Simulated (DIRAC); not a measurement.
# SnCl+ at PBE0/dyall-v2z (DC-SSSS, basis special Cl:aug-cc-pVDZ, uncontracted yes)

Aim: the energy change on altering one bond length of SnCl+ at PBE0/dyall-v2z (DC-SSSS, basis special Cl:aug-cc-pVDZ, uncontracted yes), from 2 runs. 

The results are computed with DIRAC 26.1 (patched).

16 further runs of the same task are left out: 16 set aside as unsound or not needed.

### Step 1. The structure to begin with

SnCl+: 2 atoms, total charge +1, spin state singlet. Geometry: optimised at HF/X2C-1eSO.

Bond lengths: Sn1–Cl2 2.262 Å.

### Step 2. The energy at PBE0/dyall-v2z (DC-SSSS, basis special Cl:aug-cc-pVDZ, uncontracted yes)

Contents of mol.mol:

```
DIRAC
ClSn
dyall-v2z
C   2  1           A
       50.    1
Sn        0.00000000      0.00000000      0.00000000
LARGE BASIS dyall.v2z
       17.    1
Cl        0.00000000      0.00000000      2.26157311
LARGE BASIS aug-cc-pVDZ
FINISH
```

Contents of calc.inp:

```
# energy
**DIRAC
.TITLE
 ClSn DC-SSSS PBE0
.WAVE FUNCTION
.PROPERTIES
**HAMILTONIAN
.DOSSSS
.DFT
PBE0
**INTEGRALS
.NUCMOD
 1
*READIN
.UNCONTRACT
**WAVE FUNCTION
.SCF
**PROPERTIES
.DIPOLE
**END OF INPUT
```

On the command line:

```
$ pam --inp=calc.inp --mol=mol.mol --noarch --mw=163 --aw=368
```

Standard output:

```text
[...]
   for large components
[...]
 Ordinary (field-free non-relativistic) Hamiltonian integrals not calculated.
[...]
Full group is:  C(oo,v)
Represented as: C2v
[...]
 * Kohn-Sham calculation using the xc functional: PBE0
[...]
   Total charge of atoms =  67
[...]
 * Number of fermion irreps: 1
[...]
It.    1    -3828.615971220      0.00D+00  0.00D+00  0.00D+00               0.19839999s   Atom. scrpot
[...]
It.   14    -6640.320849720      9.09D-11  2.49D-07  7.19D-08   DIIS   9    7.53000000s   LL SL SS
[...]
* Convergence after   14 iterations.
[...]
                                   TOTAL ENERGY
                                   ------------
   Charge of molecule : 1
   Electronic energy                        :    -6839.2092371761701
   Other contributions to the total energy
   Nuclear repulsion energy                 :      198.8883874562870
[...]
   Total energy                             :    -6640.3208497198830
[...]
  * Closed shell, f = 1.0000
   -1069.302997454  ( 2)       -162.491193057  ( 2)       -151.675670268  ( 2)       -143.191753830  ( 2)       -102.317739189  ( 2)
     -31.972243005  ( 2)        -27.569433329  ( 2)        -26.007353335  ( 2)        -18.253362554  ( 2)        -17.932152488  ( 2)
      -9.814598582  ( 2)         -7.522080939  ( 2)         -7.460593431  ( 2)         -5.467308152  ( 2)         -3.983695006  ( 2)
      -3.699756699  ( 2)         -1.367608928  ( 2)         -1.329484515  ( 2)         -1.060078133  ( 2)         -0.719742569  ( 2)
[...]
  * Closed shell, f = 1.0000
    -143.192688763  ( 2)        -26.009870847  ( 2)        -18.255810472  ( 2)        -17.933205046  ( 2)         -7.458145205  ( 2)
      -3.705156082  ( 2)         -1.371448235  ( 2)         -1.328061928  ( 2)         -0.560057780  ( 2)
  * Virtual eigenvalues, f = 0.0000
      -0.325648528  ( 2)         -0.051945631  ( 2)          0.023316152  ( 2)          0.033506436  ( 2)          0.094877021  ( 2)
[...]
  * Closed shell, f = 1.0000
     -17.935331552  ( 2)         -1.333445251  ( 2)
  * Virtual eigenvalues, f = 0.0000
       0.036054165  ( 2)          0.164965680  ( 2)          0.943729092  ( 2)          1.474572634  ( 2)          6.241555181  ( 2)
      20.357815996  ( 2)         58.687954255  ( 2)        158.814649204  ( 2)        425.823796038  ( 2)       1196.687628990  ( 2)
[...]
* HOMO - LUMO gap:
    E(LUMO) :    -0.33877752 au (symmetry E1 )
  - E(HOMO) :    -0.55679369 au (symmetry E1 )
  ------------------------------------------
    gap     :     0.21801617 au
[...]
* Dipole moment:
          Electronic               Nuclear                  Total
          contribution             contribution             contribution
----------------------------------------------------------------------------
x         0.00000000 Debye         0.00000000 Debye         0.00000000 Debye
y         0.00000000 Debye         0.00000000 Debye         0.00000000 Debye
z       -22.85919162 Debye        20.33348431 Debye        -2.52570731 Debye
----------------------------------------------------------------------------
[...]
```

Wall time 2.5 min (1 thread of Arm Neoverse V2, shared host); peak memory 0.11 GiB.

### Step 3. The distorted shape

Contents of ClSn.mol:

```
DIRAC
ClSn
dyall-v2z
C   2  1           A
       50.    1
Sn        0.00000000      0.00000000     -0.44420000
LARGE BASIS dyall.v2z
       17.    1
Cl        0.00000000      0.00000000      2.22100000
LARGE BASIS aug-cc-pVDZ
FINISH
```

Contents of calc.inp:

```
# DIRAC input
**DIRAC
.WAVE FUNCTION
.PROPERTIES
**HAMILTONIAN
.DOSSSS
.DFT
PBE0
**INTEGRALS
.NUCMOD
 1
*READIN
.UNCONTRACT
**WAVE FUNCTION
.SCF
**PROPERTIES
.DIPOLE
*END OF
```

On the command line:

```
$ pam --inp=calc.inp --mol=ClSn.mol --noarch --mw=163 --aw=368
```

Standard output:

```text
[...]
   for large components
[...]
 Ordinary (field-free non-relativistic) Hamiltonian integrals not calculated.
[...]
Full group is:  C(oo,v)
Represented as: C2v
[...]
 * Kohn-Sham calculation using the xc functional: PBE0
[...]
   Total charge of atoms =  67
[...]
 * Number of fermion irreps: 1
[...]
It.    1    -3856.249541399      0.00D+00  0.00D+00  0.00D+00               0.19729000s   Atom. scrpot
[...]
It.   18    -6640.292792128     -3.12D-10 -7.17D-08  2.15D-08   DIIS   9    5.93800000s   LL SL SS
[...]
* Convergence after   18 iterations.
[...]
                                   TOTAL ENERGY
                                   ------------
   Charge of molecule : 1
   Electronic energy                        :    -6809.0608504207921
   Other contributions to the total energy
   Nuclear repulsion energy                 :      168.7680582929611
[...]
   Total energy                             :    -6640.2927921278306
[...]
  * Closed shell, f = 1.0000
   -1069.330963465  ( 2)       -162.518316379  ( 2)       -151.702901763  ( 2)       -143.219056156  ( 2)       -102.280502807  ( 2)
     -31.998609249  ( 2)        -27.595786314  ( 2)        -26.033904719  ( 2)        -18.280025292  ( 2)        -17.958838064  ( 2)
      -9.773903128  ( 2)         -7.481778704  ( 2)         -7.420509804  ( 2)         -5.491861943  ( 2)         -4.008023201  ( 2)
      -3.723827114  ( 2)         -1.388281170  ( 2)         -1.348616362  ( 2)         -0.997911578  ( 2)         -0.714370570  ( 2)
[...]
  * Closed shell, f = 1.0000
    -143.219764608  ( 2)        -26.035940992  ( 2)        -18.281975976  ( 2)        -17.959682364  ( 2)         -7.417327587  ( 2)
      -3.729442194  ( 2)         -1.395088614  ( 2)         -1.350945067  ( 2)         -0.506265928  ( 2)
  * Virtual eigenvalues, f = 0.0000
      -0.346101467  ( 2)         -0.041193837  ( 2)          0.021362193  ( 2)          0.039057841  ( 2)          0.073423801  ( 2)
[...]
  * Closed shell, f = 1.0000
     -17.961377377  ( 2)         -1.357170111  ( 2)
  * Virtual eigenvalues, f = 0.0000
       0.042328946  ( 2)          0.181365223  ( 2)          0.982951839  ( 2)          1.452042013  ( 2)          6.216287748  ( 2)
      20.331365855  ( 2)         58.660957449  ( 2)        158.787337184  ( 2)        425.796239220  ( 2)       1196.659790495  ( 2)
[...]
* HOMO - LUMO gap:
    E(LUMO) :    -0.36024566 au (symmetry E1 )
  - E(HOMO) :    -0.50626593 au (symmetry E1 )
  ------------------------------------------
    gap     :     0.14602027 au
[...]
* Dipole moment:
          Electronic               Nuclear                  Total
          contribution             contribution             contribution
----------------------------------------------------------------------------
x         0.00000000 Debye         0.00000000 Debye         0.00000000 Debye
y         0.00000000 Debye         0.00000000 Debye         0.00000000 Debye
z       -28.70365754 Debye        23.96243665 Debye        -4.74122089 Debye
----------------------------------------------------------------------------
[...]
```

Wall time 3.2 min (1 thread of Arm Neoverse V2, shared host); peak memory 0.11 GiB.

### Step 4. Outcome

At PBE0/dyall-v2z (DC-SSSS, basis special Cl:aug-cc-pVDZ, uncontracted yes):

| quantity | value |
| --- | --- |
| first shape: total energy | -6640.32085 Eh |
| first shape: HOMO energy | -15.15 eV |
| first shape: LUMO energy | -9.22 eV |
| first shape: HOMO–LUMO gap | 5.93 eV |
| distorted shape: total energy | -6640.29279 Eh |
| distorted shape: HOMO energy | -13.78 eV |
| distorted shape: LUMO energy | -9.80 eV |
| distorted shape: HOMO–LUMO gap | 3.97 eV |
| energy change with the Sn1–Cl2 bond stretched from 2.262 to 2.665 Å | 0.763 eV |

**Reading.** With the Sn1–Cl2 bond stretched from 2.262 to 2.665 Å the energy rises by 0.76 eV (17.6 kcal/mol). The first shape isn't relaxed at this level, so the change isn't measured from a minimum.
